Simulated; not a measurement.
BiS:

```xyz
2
Lattice="4.0029 0.0000 0.0000 0.0000 4.0029 0.0000 0.0000 0.0000 4.0029" Properties=species:S:1:pos:R:3 pbc="T T T"
Bi    2.0015    2.0015    2.0015
S     0.0000    0.0000    0.0000
```

The cell was built by a generator and needn't be a form met in nature.

* Program: an electronic-structure code
* Task: relaxation of cell and atoms
* Functional: B3LYP
* Potentials or basis: built-in PAW
* Cutoff: 420 eV (not typed: the program's choice for these potentials)
* k mesh: 4 × 4 × 4
* Occupations: fermi-dirac, width 0.05 eV
* Spin: no spin polarisation

At the start: volume 32.07 Å³/atom.

Task: Where does the relaxation end?

Result: It ends after 6 steps and the volume is 24.08 Å³/atom (-24.9 %); space group Pm-3m (No. 221, to 0.05 Å).

The path:
| step | energy change (eV) | largest force (eV/Å) | volume (Å³) |
| --- | --- | --- | --- |
| 1 | 0.0000 | 0.0000 | 64.14 |
| 2 | -0.5068 | 0.0000 | 55.21 |
| 3 | -0.6809 | 0.0000 | 47.15 |
| 4 | -0.6851 | 0.0000 | 48.43 |
| 5 | -0.6855 | 0.0000 | 48.16 |
| 6 | -0.6835 | 0.0000 | 48.16 |

Final structure:
```yaml
crystal:
  lattice:
    - [3.63820, 0.00000, 0.00000]
    - [0.00000, 3.63820, 0.00000]
    - [0.00000, 0.00000, 3.63820]
  atoms:
    - { symbol: Bi, position: [0.50000, 0.50000, 0.50000] }
    - { symbol: S, position: [0.00000, 0.00000, 0.00000] }
```

Caveat: the k mesh is coarse (spacing up to 0.39 Å⁻¹), so the values aren't converged, least of all with exact exchange; the volume moved by over 15 %; the plane-wave basis is chosen anew once the cell has moved, so the energies of steps on either side of that aren't comparable; the PAW data sets come from PBE, with cores solved anew for the run's functional, which leaves a small shift of forces and pressure.

The B3LYP cell relaxation behind this (2 atoms in its input) needed 48 s of wall time on one NVIDIA H100 GPU, with 2 threads of AMD EPYC 7R13 (Zen 3). The host was shared with other jobs. The program was a development build.
